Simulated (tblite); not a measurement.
# C3H4OSi (SMILES C=C=C1O[SiH2]1) at IPEA1-xTB

Aim: the vertical singlet–triplet gap of C3H4OSi at IPEA1-xTB, from 2 runs. 

The results are computed with tblite 0.8.0.

19 further runs of the same task are left out: 19 set aside as unsound or not needed.

### Step 1. Starting point

C3H4OSi: 9 atoms, total charge 0, spin state singlet. SMILES: `C=C=C1O[SiH2]1`. Geometry: relaxed at GFN2-xTB.

Bond lengths: C1–C2 1.303 Å, C2–C3 1.274 Å, C3–O4 1.431 Å, C3–Si5 1.831 Å, O4–Si5 1.662 Å, C1–H6 1.078 Å, C1–H7 1.078 Å, Si5–H8 1.447 Å, Si5–H9 1.447 Å. Some angles: C1–C2–C3 174.3°, C2–C3–O4 135.3°, C2–C3–Si5 164.9°, O4–C3–Si5 59.8°, C3–O4–Si5 72.2°, C3–Si5–O4 48.1°, C2–C1–H6 121.6°, C2–C1–H7 121.6°, C3–Si5–H8 118.2°, C3–Si5–H9 118.3°.

### Step 2. Energy and forces at IPEA1-xTB

File geom.xyz:

```xyz
9
start geometry
C      0.906160     1.551160    -1.413770
C      0.256650     0.684250    -0.690320
C     -0.271650    -0.177620     0.084460
O     -1.559860    -0.791150     0.194970
Si    -0.594940    -1.412350     1.397640
H      0.905060     2.602360    -1.173460
H      1.449970     1.255410    -2.296330
H     -0.172010    -2.777880     1.172390
H     -0.919380    -0.934180     2.724420
```

File xtb_job.py:

```python
import json
import numpy as np
from tblite.interface import Calculator
from tblite.interface import symbols_to_numbers

symbols = list(map(str, np.loadtxt("geom.xyz", skiprows=2, usecols=0, dtype=str, ndmin=1)))
numbers = np.array(symbols_to_numbers(symbols))
positions = np.loadtxt("geom.xyz", skiprows=2, usecols=(1, 2, 3), ndmin=2) / 0.529177210903

xtb = Calculator("IPEA1-xTB", numbers, positions, charge=0, uhf=0)
xtb.set("verbosity", 0)
xtb.set("accuracy", 0.1)
xtb.add("spin-polarization", 1.0)
sp = xtb.singlepoint()

print(f"Energy: {sp.get('energy'):.8f} Eh")
eps = np.atleast_2d(sp.get("orbital-energies")) * 27.211386
occ = np.atleast_2d(sp.get("orbital-occupations"))
filled = occ.sum(axis=0) if eps.shape[0] == 1 else occ[0]
homo = np.nonzero(filled > 0.5)[0].max()
print(f"HOMO {eps[0, homo]:.4f} eV")
if homo + 1 < eps.shape[1]:
    print(f"LUMO {eps[0, homo + 1]:.4f} eV, gap {eps[0, homo + 1] - eps[0, homo]:.4f} eV")
mu = sp.get("dipole") * 2.541746
print(f"|mu|: {np.linalg.norm(mu):.4f} D, components " + " ".join(f"{c:.4f}" for c in mu))
q = sp.get("charges")
g = sp.get("gradient")
print("atom     charge      dE/dx        dE/dy        dE/dz   (Eh/bohr)")
for i, s in enumerate(symbols):
    print(f"{s:<2}{i + 1:<3} {q[i]:9.4f} {g[i, 0]:12.7f} {g[i, 1]:12.7f} {g[i, 2]:12.7f}")
print(f"gradient norm {np.linalg.norm(g):.6f} Eh/bohr")
out = {k: np.asarray(sp.get(k)).tolist() for k in ("energy", "gradient", "charges", "dipole", "orbital-energies", "orbital-occupations")}
out.update(symbols=symbols, positions=(positions * 0.529177210903).tolist())
json.dump(out, open("results.json", "w"))
```

Command:

```console
$ python xtb_job.py
```

The log of the run:

```text
Energy: -16.01728515 Eh
HOMO -10.8607 eV
LUMO -6.5922 eV, gap 4.2685 eV
|mu|: 1.8959 D, components 1.2512 -0.5894 1.2968
atom     charge      dE/dx        dE/dy        dE/dz   (Eh/bohr)
C 1     -0.0633    0.0044485    0.0032524   -0.0020730
C 2     -0.0241    0.0062536   -0.0053430    0.0093897
C 3      0.0325   -0.0187411    0.0123682   -0.0238492
O 4     -0.2534    0.0093981    0.0079745   -0.0048488
Si5      0.2558    0.0020854   -0.0079932    0.0104430
H 6      0.0500   -0.0028607   -0.0046552    0.0012804
H 7      0.0500   -0.0040038   -0.0020378    0.0037756
H 8     -0.0238    0.0057778   -0.0118198   -0.0055218
H 9     -0.0238   -0.0023578    0.0082539    0.0114041
gradient norm 0.045711 Eh/bohr
```

Run time: 0.39 s. Hardware: 1 thread of Intel Xeon at 2.50GHz (Skylake/Cascade Lake), shared host.

### Step 3. The triplet at the same level

File xtb_job.py:

```python
import json
import numpy as np
from ase import Atoms
from ase.units import Bohr
from tblite.ase import TBLite
from ase.units import Debye

mol = Atoms(["C", "C", "C", "O", "Si", "H", "H", "H", "H"], positions=Bohr * np.array([
    [1.712394, 2.931268, -2.671638],
    [0.484998, 1.293045, -1.304516],
    [-0.513344, -0.335653, 0.159606],
    [-2.947708, -1.495057, 0.368440],
    [-1.124274, -2.668955, 2.641157],
    [1.710316, 4.917748, -2.217518],
    [2.740046, 2.372381, -4.339435],
    [-0.325052, -5.249432, 2.215496],
    [-1.737376, -1.765344, 5.148408],
]))
start = mol.get_positions()

mol.calc = TBLite(
    method="IPEA1-xTB",
    charge=0,
    multiplicity=3,
    accuracy=0.1,
    spin_polarization=1.0,
    verbosity=0,
)
print(f"Energy: {mol.get_potential_energy():.6f} eV")
print(f"Dipole: {np.linalg.norm(mol.get_dipole_moment()) / Debye:.4f} D")
for a, q in zip(mol, mol.get_charges()):
    print(f"{a.symbol}{a.index + 1} {q:+.4f}")
print("Forces (eV/angstrom):")
for a, F in zip(mol, mol.get_forces()):
    print(f"{a.symbol:<2} {F[0]:11.6f} {F[1]:11.6f} {F[2]:11.6f}")
json.dump(dict(energy=mol.get_potential_energy(), forces=mol.get_forces().tolist(), dipole=mol.get_dipole_moment().tolist(), charges=mol.get_charges().tolist(),
               symbols=mol.get_chemical_symbols(), start=start.tolist(), final=mol.positions.tolist()), open("results.json", "w"))
```

Command:

```console
$ python xtb_job.py
```

The log of the run:

```text
Energy: -431.779068 eV
Dipole: 1.6955 D
C1 -0.0510
C2 -0.0273
C3 +0.0506
O4 -0.2396
Si5 +0.2615
H6 +0.0510
H7 +0.0510
H8 -0.0482
H9 -0.0481
Forces (eV/angstrom):
C     3.113352    3.117016   -2.213673
C    -3.968991   -5.248005    4.380983
C     0.183091    3.716345   -4.366466
O     1.864204   -0.313474    1.293176
Si   -0.619220   -1.068402    0.963465
H    -0.060280    0.253824   -0.198905
H     0.016985    0.129972   -0.301602
H    -0.509005    0.303895    0.725663
H    -0.020137   -0.891171   -0.282643
```

It took 0.53 s on 1 thread of Intel Xeon at 2.50GHz (Skylake/Cascade Lake), shared host.

### Step 4. What came out

At IPEA1-xTB:

| quantity | value |
| --- | --- |
| singlet: total energy | -16.01729 Eh |
| singlet: dipole moment | 1.90 D |
| singlet: HOMO energy | -10.86 eV |
| singlet: LUMO energy | -6.59 eV |
| singlet: HOMO–LUMO gap | 4.27 eV |
| singlet: largest force on an atom | 1.684 eV/Å |
| triplet: total energy | -15.86759 Eh |
| triplet: dipole moment | 1.70 D |
| triplet: largest force on an atom | 7.905 eV/Å |
| vertical energy of the triplet above the singlet | 4.073 eV |

What this shows: At this shape the triplet lies 4.07 eV (94 kcal/mol) above the singlet. The largest force (singlet) is 1.68 eV/Å: the shape isn't a stationary point for this species at this level. Mulliken charges (singlet) run from -0.25 on O4 to +0.26 on Si5. Mulliken charges (triplet) run from -0.24 on O4 to +0.26 on Si5.
